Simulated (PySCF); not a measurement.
# CCSDT/STO-3G run of SrO (SMILES [O][Sr])

Aim: the vertical singlet–triplet gap of SrO at CCSDT/STO-3G, from 2 runs. The job is set up through a Python script.

The calculation is run with PySCF 2.14.0.

9 further runs of the same task are left out: 2 that didn't finish, 7 set aside as unsound or not needed.

## Step 1: The structure to begin with

SrO: 2 atoms, total charge 0, spin state singlet. SMILES: `[O][Sr]`. The shape is that of a PBE0-D4/def2-TZVP optimisation.

Bond lengths: O1–Sr2 1.912 Å.

## Step 2: A single-point energy at CCSDT/STO-3G

run.py

```python
from pyscf import gto, cc

mol = gto.M(
    atom='''
O    0.000000   0.000000   0.045510
Sr   0.000000   0.000000   1.957660
''',
    verbose=3,
    basis='sto-3g',
    max_memory=1860,
    spin=0,
)

calc0 = mol.RHF()
calc0.conv_tol = 1e-10
calc0.kernel()
if not calc0.converged:
    calc0 = calc0.newton().run(calc0.mo_coeff, calc0.mo_occ)

mycc = cc.CCSDT(calc0, frozen=15)
mycc.kernel()
energy = mycc.e_tot
print('E = %.10f Eh' % energy)
```

On the command line:

```
$ OMP_NUM_THREADS=1 python run.py
```

What it wrote:

```text
converged SCF energy = -3172.71610177187
_make_eris_incore_RCCSDT

WARN: A large `blksize` is being used, which may cause large memory consumption
      for storing contraction intermediates. If memory is sufficient, consider using
      `pyscf.cc.rccsdt_highm.RCCSDT` instead.

RCCSDT converged
E(RCCSDT) = -3172.839712685008   E_corr = -0.1236109131406592
E_corr(same-spin) = -0.0158375814424879
E_corr(oppo-spin) = -0.107773331698171
E = -3172.8397126850 Eh
```

It took 1.5 s on 1 thread of Arm Neoverse V1, shared host; peak memory 0.12 GiB.

## Step 3: The triplet

job.py

```python
from pyscf import gto, cc

mol = gto.Mole()
mol.atom = '''
O      0.000000     0.000000     0.045510
Sr     0.000000     0.000000     1.957660
'''
mol.spin = 2
mol.verbose = 3
mol.basis = 'sto-3g'
mol.max_memory = 1860
mol.build()

calc0 = mol.UHF()
calc0.conv_tol = 1e-10
calc0.kernel()
if not calc0.converged:
    calc0 = calc0.newton().run(calc0.mo_coeff, calc0.mo_occ)

mycc = cc.CCSDT(calc0, frozen=15)
mycc.kernel()
e_tot = mycc.e_tot
print('E = %.10f Eh' % e_tot)
```

On the command line:

```
$ OMP_NUM_THREADS=1 python job.py
```

What it wrote:

```text
WARN: HOMO -0.164845342433048 >= LUMO -0.491970776874517

converged SCF energy = -3172.77614085491  <S^2> = 2.0010452  2S+1 = 3.0006967
_make_eris_incore_UCCSDT

WARN: A large `blksize_v_aaa` is being used, which may cause large memory consumption
      for storing contraction intermediates. If memory is sufficient, consider using
      `pyscf.cc.uccsdt_highm.UCCSDT` instead.

WARN: A large `blksize_v_aab` is being used, which may cause large memory consumption
      for storing contraction intermediates. If memory is sufficient, consider using
      `pyscf.cc.uccsdt_highm.UCCSDT` instead.

UCCSDT converged
E(UCCSDT) = -3172.807735156737   E_corr = -0.0315943018291842
E_corr(same-spin) = -0.00791341499395274
E_corr(oppo-spin) = -0.0236808868352315
E = -3172.8077351567 Eh
```

Run time: 2.9 s. Hardware: 1 thread of Arm Neoverse V1, shared host; peak memory 0.12 GiB.

## Step 4: What came out

At CCSDT/STO-3G, 15 core orbitals frozen:

| quantity | value |
| --- | --- |
| singlet: total energy | -3172.83971 Eh |
| singlet: dipole moment (Hartree–Fock density) | 1.70 D |
| singlet: HOMO energy (Hartree–Fock orbitals) | -1.47 eV |
| singlet: LUMO energy (Hartree–Fock orbitals) | 7.14 eV |
| singlet: HOMO–LUMO gap (Hartree–Fock orbitals) | 8.61 eV |
| singlet: correlation energy (15 core orbitals frozen) | -123.6 mEh |
| singlet: T1 diagnostic | 0.083 |
| triplet: total energy | -3172.80774 Eh |
| triplet: dipole moment (Hartree–Fock density) | 3.91 D |
| triplet: HOMO energy (Hartree–Fock orbitals) (highest over α and β) | -1.83 eV |
| triplet: LUMO energy (Hartree–Fock orbitals) (lowest over α and β) | 6.05 eV |
| triplet: correlation energy (15 core orbitals frozen) | -31.6 mEh |
| triplet: ⟨S²⟩ of the reference determinant | 2.001 |
| triplet: T1 diagnostic | 0.022 |
| vertical energy of the triplet above the singlet | 0.870 eV |

At this shape the triplet lies 0.87 eV (84.0 kJ/mol) above the singlet. In a minimal basis such a difference can be off by several eV, whatever the method. The T1 diagnostic (singlet) of 0.083 is above the customary mark for such species, so a single reference may not serve. Relativity is left out (singlet) although the molecule holds a heavy atom. Relativity is left out (triplet) although the molecule holds a heavy atom.
